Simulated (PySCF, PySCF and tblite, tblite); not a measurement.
# C4H9O3S−: a path driven as pyramidal inversion, and NMR exchange, part 2 of 2

PySCF and tblite. Atoms count from 0. Earlier steps stand in the parts before.

## 9. Kinetics and line shapes

The job: settings as JSON, then the geometry in Å.

```
{"job": {"smiles": "[CH2-]S(=O)(=O)CCOC", "charge": -1, "mult": 1, "motion": "inversion", "what": "anion", "atoms": [0], "drives": [{"terms": [["t", [9, 1, 8, 0], 0.3333333333333333], ["t", [1, 8, 9, 0], 0.3333333333333333], ["t", [8, 9, 1, 0], 0.3333333333333333]], "neg": true, "n": 8}], "study": "path", "level": {"kind": "nmr", "xc": "PBE0", "basis": "pcSseg-1"}, "fields": [60, 300, 500], "first": 0, "seed": 376, "kind": "path"}, "charge": -1, "multiplicity": 1}
C     -2.783889     0.776162    -0.934668
S     -1.842335    -0.362830    -0.069090
O     -1.458130    -1.562994    -0.829493
O     -2.227724    -0.596682     1.331239
C     -0.203517     0.512648     0.111360
C      0.692176    -0.440504     0.857892
O      2.039823    -0.019126     1.071541
C      2.794948     0.044438    -0.104788
H     -3.625129     1.042510    -0.298617
H     -3.138299     0.277614    -1.833918
H     -0.380531     1.438859     0.649736
H      0.131160     0.714565    -0.902144
H      0.278798    -0.599277     1.855757
H      0.685013    -1.398473     0.319748
H      2.741831    -0.900751    -0.662048
H      3.827986     0.232036     0.193126
H      2.460821     0.853835    -0.765542
```

Standard output:

```text
stationary points (kcal/mol above the start)
  n  kind          group   xTB      DFT    lowest mode
  0  minimum      C1       0.00     0.00      41.9
  1  saddle       C1       3.28    -0.55    -616.2
  2  minimum      C1      -2.31     0.76      43.6

GFN2-xTB energies: T/K, barrier G, reaction G (kcal/mol), k forward, k back (1/s)
 150.00     3.20    -1.93   6.81e+07   1.06e+05
 200.00     3.28    -1.87   1.09e+09   9.99e+06
 250.00     3.36    -1.81   6.03e+09   1.59e+08
 298.15     3.44    -1.75   1.87e+10   9.77e+08
 350.00     3.53    -1.69   4.53e+10      4e+09
 400.00     3.63    -1.63    8.7e+10   1.12e+10
 500.00     3.82    -1.53   2.22e+11   4.76e+10

PBE0/pcSseg-1 + D3(BJ) energies: T/K, barrier G, reaction G (kcal/mol), k forward, k back (1/s)
 150.00    -0.63     1.14   2.55e+13   1.17e+15
 200.00    -0.55     1.20   1.66e+13   3.42e+14
 250.00    -0.47     1.26   1.33e+13    1.7e+14
 298.15    -0.38     1.32   1.19e+13   1.11e+14
 350.00    -0.29     1.38   1.11e+13   8.09e+13
 400.00    -0.20     1.44   1.07e+13   6.52e+13
 500.00    -0.00     1.54   1.04e+13   4.91e+13
```

Barriers by level (kcal/mol; entropies in cal/(mol K)). Zero-point and thermal terms come from xTB in every row. ΔG‡ leaves symmetry out; the rate counts one path; effective ΔG‡, where given, is the barrier that would give that rate by Eyring's equation alone:

```tsv
level	ΔE‡	with zero-point	ΔH‡	ΔS‡	ΔG‡ (298 K)	ΔE of reaction	k at 298 K (1/s)	effective ΔG‡
GFN2-xTB	3.28	3.05	2.73	-2.4	3.44	-2.31	1.9e+10	3.44
PBE0/pcSseg-1 + D3(BJ)	-0.55	-0.78	-1.10	-2.4	-0.38	0.76	–	–
```

Where the barrier is not positive, the rates in the log have no meaning.

## 10. Shieldings, start: PBE0/def2-SVP

The job: settings as JSON, then the geometry in Å.

```
{"job": {"kind": "nmr", "xc": "PBE0", "basis": "def2-SVP", "pop": false}, "charge": -1, "multiplicity": 1}
C     -2.783889     0.776162    -0.934668
S     -1.842335    -0.362830    -0.069090
O     -1.458130    -1.562994    -0.829493
O     -2.227724    -0.596682     1.331239
C     -0.203517     0.512648     0.111360
C      0.692176    -0.440504     0.857892
O      2.039823    -0.019126     1.071541
C      2.794948     0.044438    -0.104788
H     -3.625129     1.042510    -0.298617
H     -3.138299     0.277614    -1.833918
H     -0.380531     1.438859     0.649736
H      0.131160     0.714565    -0.902144
H      0.278798    -0.599277     1.855757
H      0.685013    -1.398473     0.319748
H      2.741831    -0.900751    -0.662048
H      3.827986     0.232036     0.193126
H      2.460821     0.853835    -0.765542
```

Standard output:

```text
coarse grid: 14808 points
cycle   1  E = -780.2352764045  dE =  1.503e+00  |g| = 1.215e+00  |ddm| = 4.444e+00
cycle   2  E = -779.7654143429  dE =  4.699e-01  |g| = 1.992e+00  |ddm| = 3.392e+00
cycle   3  E = -780.5117601383  dE = -7.463e-01  |g| = 2.411e-01  |ddm| = 2.250e+00
cycle   4  E = -780.5254735133  dE = -1.371e-02  |g| = 7.039e-02  |ddm| = 4.098e-01
cycle   5  E = -780.5265314049  dE = -1.058e-03  |g| = 2.622e-02  |ddm| = 1.139e-01
cycle   6  E = -780.5266897679  dE = -1.584e-04  |g| = 4.831e-03  |ddm| = 3.867e-02
cycle   7  E = -780.5266937075  dE = -3.940e-06  |g| = 2.153e-03  |ddm| = 6.374e-03
final grid: 138552 points
cycle   8  E = -780.6341092534  dE = -1.873e-05  |g| = 1.530e-02  |ddm| = 3.685e-02
cycle   9  E = -780.6340412004  dE =  6.805e-05  |g| = 2.362e-02  |ddm| = 3.854e-02
cycle  10  E = -780.6341588468  dE = -1.176e-04  |g| = 2.414e-03  |ddm| = 2.461e-02
cycle  11  E = -780.6341600323  dE = -1.185e-06  |g| = 2.995e-04  |ddm| = 2.413e-03
cycle  12  E = -780.6341600459  dE = -1.360e-08  |g| = 1.634e-04  |ddm| = 5.073e-04
cycle  13  E = -780.6341600510  dE = -5.143e-09  |g| = 4.373e-05  |ddm| = 1.956e-04
cycle  14  E = -780.6341600513  dE = -3.242e-10  |g| = 1.849e-05  |ddm| = 5.840e-05
converged SCF energy = -780.6341600513

GIAO shielding tensors (ppm)
atom      isotropic    diamagn.    paramagn.     s11        s22        s33       span
  0 C      160.763     247.524     -86.761    121.885    134.020    226.383    104.498
  1 S      229.774    1049.138    -819.364    142.625    251.612    295.085    152.460
  2 O      147.246     402.352    -255.106    120.921    131.628    189.191     68.271
  3 O      138.428     400.369    -261.941    116.676    128.996    169.611     52.935
  4 C      130.575     253.075    -122.501    100.193    115.682    175.849     75.656
  5 C      125.489     248.578    -123.090     90.802    105.774    179.890     89.088
  6 O      332.908     391.905     -58.997    303.765    328.392    366.566     62.801
  7 C      141.311     242.726    -101.415    108.837    124.955    190.141     81.304
  8 H       30.850      29.316       1.535     27.077     28.363     37.110     10.033
  9 H       30.686      29.859       0.827     26.985     28.183     36.889      9.904
 10 H       29.645      34.714      -5.069     27.658     29.996     31.281      3.622
 11 H       29.172      36.122      -6.950     25.945     29.902     31.669      5.724
 12 H       27.737      32.782      -5.045     22.797     28.136     32.278      9.480
 13 H       28.201      34.363      -6.162     23.370     28.096     33.136      9.766
 14 H       29.155      30.657      -1.501     26.410     26.476     34.579      8.169
 15 H       28.717      28.343       0.374     24.787     26.478     34.887     10.100
 16 H       28.359      31.548      -3.189     24.307     27.232     33.537      9.230
```

Wall time 58 s (1 thread of Intel Xeon at 2.50GHz, shared host); peak memory 0.83 GiB.

This run: HOMO -0.51 eV, LUMO 5.16 eV.

## 11. Single-point energy, saddle of leg 1: PBE0/def2-SVP

The job: settings as JSON, then the geometry in Å.

```
{"job": {"kind": "sp", "xc": "PBE0", "basis": "def2-SVP", "pop": false}, "charge": -1, "multiplicity": 1}
C     -2.941254     0.554744    -0.856978
S     -1.864233    -0.401842    -0.053596
O     -1.462807    -1.589834    -0.818279
O     -2.209882    -0.612027     1.356369
C     -0.205558     0.501927     0.094079
C      0.691410    -0.438333     0.850654
O      2.037941    -0.005791     1.071258
C      2.801073     0.051998    -0.098943
H     -3.593848     1.169647    -0.284629
H     -3.036447     0.433284    -1.909630
H     -0.372687     1.438072     0.620371
H      0.129222     0.686220    -0.923944
H      0.273901    -0.591921     1.847419
H      0.696279    -1.400498     0.320755
H      2.759918    -0.898940    -0.647840
H      3.830679     0.250960     0.204029
H      2.466294     0.852331    -0.771095
```

Standard output:

```text
coarse grid: 14808 points
cycle   1  E = -780.2352334828  dE =  1.569e+00  |g| = 1.217e+00  |ddm| = 4.478e+00
cycle   2  E = -779.7743962525  dE =  4.608e-01  |g| = 1.980e+00  |ddm| = 3.363e+00
cycle   3  E = -780.5135112852  dE = -7.391e-01  |g| = 2.403e-01  |ddm| = 2.292e+00
cycle   4  E = -780.5271264116  dE = -1.362e-02  |g| = 6.291e-02  |ddm| = 3.491e-01
cycle   5  E = -780.5279487682  dE = -8.224e-04  |g| = 2.427e-02  |ddm| = 9.345e-02
cycle   6  E = -780.5280780171  dE = -1.292e-04  |g| = 4.688e-03  |ddm| = 3.367e-02
cycle   7  E = -780.5280818866  dE = -3.870e-06  |g| = 1.764e-03  |ddm| = 5.700e-03
final grid: 138552 points
cycle   8  E = -780.6354223701  dE = -2.181e-05  |g| = 1.493e-02  |ddm| = 3.659e-02
cycle   9  E = -780.6353637390  dE =  5.863e-05  |g| = 2.253e-02  |ddm| = 3.516e-02
cycle  10  E = -780.6354693936  dE = -1.057e-04  |g| = 2.271e-03  |ddm| = 2.220e-02
cycle  11  E = -780.6354704387  dE = -1.045e-06  |g| = 2.654e-04  |ddm| = 2.279e-03
cycle  12  E = -780.6354704491  dE = -1.040e-08  |g| = 1.514e-04  |ddm| = 4.447e-04
cycle  13  E = -780.6354704534  dE = -4.374e-09  |g| = 3.885e-05  |ddm| = 1.804e-04
cycle  14  E = -780.6354704537  dE = -2.726e-10  |g| = 1.620e-05  |ddm| = 5.541e-05
converged SCF energy = -780.6354704537
```

Run time: 35 s. Hardware: 1 thread of Intel Xeon at 2.50GHz, shared host; peak memory 0.61 GiB.

In short: HOMO -0.31 eV, LUMO 5.17 eV.

## 12. Shieldings, end: PBE0/def2-SVP

The job: settings as JSON, then the geometry in Å.

```
{"job": {"kind": "nmr", "xc": "PBE0", "basis": "def2-SVP", "pop": false}, "charge": -1, "multiplicity": 1}
C     -3.142680     0.351963    -0.850654
S     -1.883824    -0.455616    -0.045110
O     -1.473389    -1.650948    -0.784952
O     -2.223211    -0.688976     1.358292
C     -0.239242     0.501770     0.081591
C      0.666261    -0.417645     0.849901
O      2.007273     0.033835     1.059952
C      2.771048     0.073387    -0.111024
H     -3.319526     1.272508    -0.295567
H     -2.771434     0.577251    -1.850061
H     -0.427128     1.440365     0.596332
H      0.088395     0.673536    -0.940853
H      0.251168    -0.560645     1.849153
H      0.678663    -1.387359     0.334241
H      2.730247    -0.885909    -0.644537
H      3.800272     0.277543     0.189185
H      2.437149     0.863365    -0.796004
```

Standard output:

```text
coarse grid: 14808 points
cycle   1  E = -780.2239091737  dE =  1.525e+00  |g| = 1.232e+00  |ddm| = 4.423e+00
cycle   2  E = -779.6699345405  dE =  5.540e-01  |g| = 2.098e+00  |ddm| = 3.751e+00
cycle   3  E = -780.5135034629  dE = -8.436e-01  |g| = 2.300e-01  |ddm| = 2.645e+00
cycle   4  E = -780.5258509560  dE = -1.235e-02  |g| = 6.972e-02  |ddm| = 3.343e-01
cycle   5  E = -780.5268901438  dE = -1.039e-03  |g| = 2.354e-02  |ddm| = 8.740e-02
cycle   6  E = -780.5270045930  dE = -1.144e-04  |g| = 5.468e-03  |ddm| = 3.249e-02
cycle   7  E = -780.5270101312  dE = -5.538e-06  |g| = 1.766e-03  |ddm| = 6.797e-03
final grid: 138552 points
cycle   8  E = -780.6341940098  dE = -2.256e-05  |g| = 1.448e-02  |ddm| = 3.742e-02
cycle   9  E = -780.6341409324  dE =  5.308e-05  |g| = 2.161e-02  |ddm| = 3.369e-02
cycle  10  E = -780.6342385296  dE = -9.760e-05  |g| = 2.161e-03  |ddm| = 2.105e-02
cycle  11  E = -780.6342394855  dE = -9.559e-07  |g| = 2.597e-04  |ddm| = 2.298e-03
cycle  12  E = -780.6342394953  dE = -9.821e-09  |g| = 1.532e-04  |ddm| = 4.605e-04
cycle  13  E = -780.6342394999  dE = -4.594e-09  |g| = 3.673e-05  |ddm| = 1.836e-04
cycle  14  E = -780.6342395001  dE = -2.356e-10  |g| = 1.595e-05  |ddm| = 5.059e-05
converged SCF energy = -780.6342395001

GIAO shielding tensors (ppm)
atom      isotropic    diamagn.    paramagn.     s11        s22        s33       span
  0 C      154.186     257.416    -103.230    115.413    139.446    207.698     92.284
  1 S      241.556    1049.753    -808.196    138.361    271.245    315.063    176.702
  2 O      149.968     400.565    -250.597    111.884    148.488    189.531     77.648
  3 O      149.902     398.604    -248.702    117.750    147.057    184.899     67.149
  4 C      134.511     254.277    -119.766    105.286    118.229    180.018     74.733
  5 C      125.231     247.795    -122.564     89.584    105.173    180.936     91.352
  6 O      330.307     392.321     -62.015    298.586    326.644    365.690     67.104
  7 C      141.486     242.819    -101.333    109.048    125.243    190.168     81.120
  8 H       30.991      32.296      -1.305     27.632     28.707     36.634      9.002
  9 H       31.003      33.010      -2.007     27.547     28.848     36.613      9.067
 10 H       30.101      35.391      -5.290     28.186     29.960     32.157      3.971
 11 H       29.539      36.914      -7.376     26.544     30.425     31.647      5.104
 12 H       27.495      32.653      -5.158     22.300     27.973     32.211      9.911
 13 H       27.995      34.129      -6.135     22.972     28.142     32.870      9.898
 14 H       29.148      30.688      -1.540     26.355     26.466     34.624      8.268
 15 H       28.720      28.447       0.273     24.835     26.480     34.843     10.008
 16 H       28.446      31.777      -3.331     24.366     27.287     33.685      9.319
```

Wall time 68 s (1 thread of Intel Xeon at 2.50GHz, shared host); peak memory 0.76 GiB.

This run: HOMO -0.69 eV, LUMO 5.01 eV.

## 13. Second level: PBE0/def2-SVP + D3(BJ)

The job: settings as JSON, then the geometry in Å.

```
{"job": {"smiles": "[CH2-]S(=O)(=O)CCOC", "charge": -1, "mult": 1, "motion": "inversion", "what": "anion", "atoms": [0], "drives": [{"terms": [["t", [9, 1, 8, 0], 0.3333333333333333], ["t", [1, 8, 9, 0], 0.3333333333333333], ["t", [8, 9, 1, 0], 0.3333333333333333]], "neg": true, "n": 8}], "study": "path", "level": {"kind": "nmr", "xc": "PBE0", "basis": "def2-SVP", "wide": true}, "fields": [60, 300, 500], "first": 0, "seed": 376, "kind": "pathvar"}, "charge": -1, "multiplicity": 1}
C     -2.783889     0.776162    -0.934668
S     -1.842335    -0.362830    -0.069090
O     -1.458130    -1.562994    -0.829493
O     -2.227724    -0.596682     1.331239
C     -0.203517     0.512648     0.111360
C      0.692176    -0.440504     0.857892
O      2.039823    -0.019126     1.071541
C      2.794948     0.044438    -0.104788
H     -3.625129     1.042510    -0.298617
H     -3.138299     0.277614    -1.833918
H     -0.380531     1.438859     0.649736
H      0.131160     0.714565    -0.902144
H      0.278798    -0.599277     1.855757
H      0.685013    -1.398473     0.319748
H      2.741831    -0.900751    -0.662048
H      3.827986     0.232036     0.193126
H      2.460821     0.853835    -0.765542
```

Standard output:

```text
stationary points (kcal/mol above the start)
  n  kind          group   xTB      DFT    lowest mode
  0  minimum      C1       0.00     0.00      41.9
  1  saddle       C1       3.28    -0.79    -616.2
  2  minimum      C1      -2.31    -0.04      43.6

GFN2-xTB energies: T/K, barrier G, reaction G (kcal/mol), k forward, k back (1/s)
 150.00     3.20    -1.93   6.81e+07   1.06e+05
 200.00     3.28    -1.87   1.09e+09   9.99e+06
 250.00     3.36    -1.81   6.03e+09   1.59e+08
 298.15     3.44    -1.75   1.87e+10   9.77e+08
 350.00     3.53    -1.69   4.53e+10      4e+09
 400.00     3.63    -1.63    8.7e+10   1.12e+10
 500.00     3.82    -1.53   2.22e+11   4.76e+10

PBE0/pcSseg-1 + D3(BJ) energies: T/K, barrier G, reaction G (kcal/mol), k forward, k back (1/s)
 150.00    -0.63     1.14   2.55e+13   1.17e+15
 200.00    -0.55     1.20   1.66e+13   3.42e+14
 250.00    -0.47     1.26   1.33e+13    1.7e+14
 298.15    -0.38     1.32   1.19e+13   1.11e+14
 350.00    -0.29     1.38   1.11e+13   8.09e+13
 400.00    -0.20     1.44   1.07e+13   6.52e+13
 500.00    -0.00     1.54   1.04e+13   4.91e+13

PBE0/def2-SVP + D3(BJ) energies: T/K, barrier G, reaction G (kcal/mol), k forward, k back (1/s)
 150.00    -0.86     0.35   5.64e+13   1.81e+14
 200.00    -0.79     0.41      3e+13   8.43e+13
 250.00    -0.70     0.47   2.14e+13   5.54e+13
 298.15    -0.62     0.53   1.77e+13   4.32e+13
 350.00    -0.53     0.59   1.56e+13   3.63e+13
 400.00    -0.44     0.64   1.44e+13   3.24e+13
 500.00    -0.24     0.75   1.33e+13   2.81e+13
```

Barriers by level (kcal/mol; entropies in cal/(mol K)). Zero-point and thermal terms come from xTB in every row. ΔG‡ leaves symmetry out; the rate counts one path; effective ΔG‡, where given, is the barrier that would give that rate by Eyring's equation alone:

```tsv
level	ΔE‡	with zero-point	ΔH‡	ΔS‡	ΔG‡ (298 K)	ΔE of reaction	k at 298 K (1/s)	effective ΔG‡
GFN2-xTB	3.28	3.05	2.73	-2.4	3.44	-2.31	1.9e+10	3.44
PBE0/pcSseg-1 + D3(BJ)	-0.55	-0.78	-1.10	-2.4	-0.38	0.76	–	–
PBE0/def2-SVP + D3(BJ)	-0.78	-1.02	-1.34	-2.4	-0.62	-0.04	–	–
```

Where the barrier is not positive, the rates in the log have no meaning.

## 14. Summary of results

What follows sums up all 2 parts.

| quantity | value |
| --- | --- |
| barrier (GFN2-xTB) | ΔE‡ 3.3 kcal/mol |
| xTB's saddle at PBE0/pcSseg-1 + D3(BJ) | -0.6 kcal/mol from the start, -0.8 with zero-point energy |

In words: On the xTB geometries PBE0/pcSseg-1 + D3(BJ) finds no proper saddle: the saddle lies below the start, so these points are not stationary on its surface, or the level is too crude. No rate or coalescence follows from it. PBE0/def2-SVP + D3(BJ) moves the barrier from -0.6 to -0.8 kcal/mol.
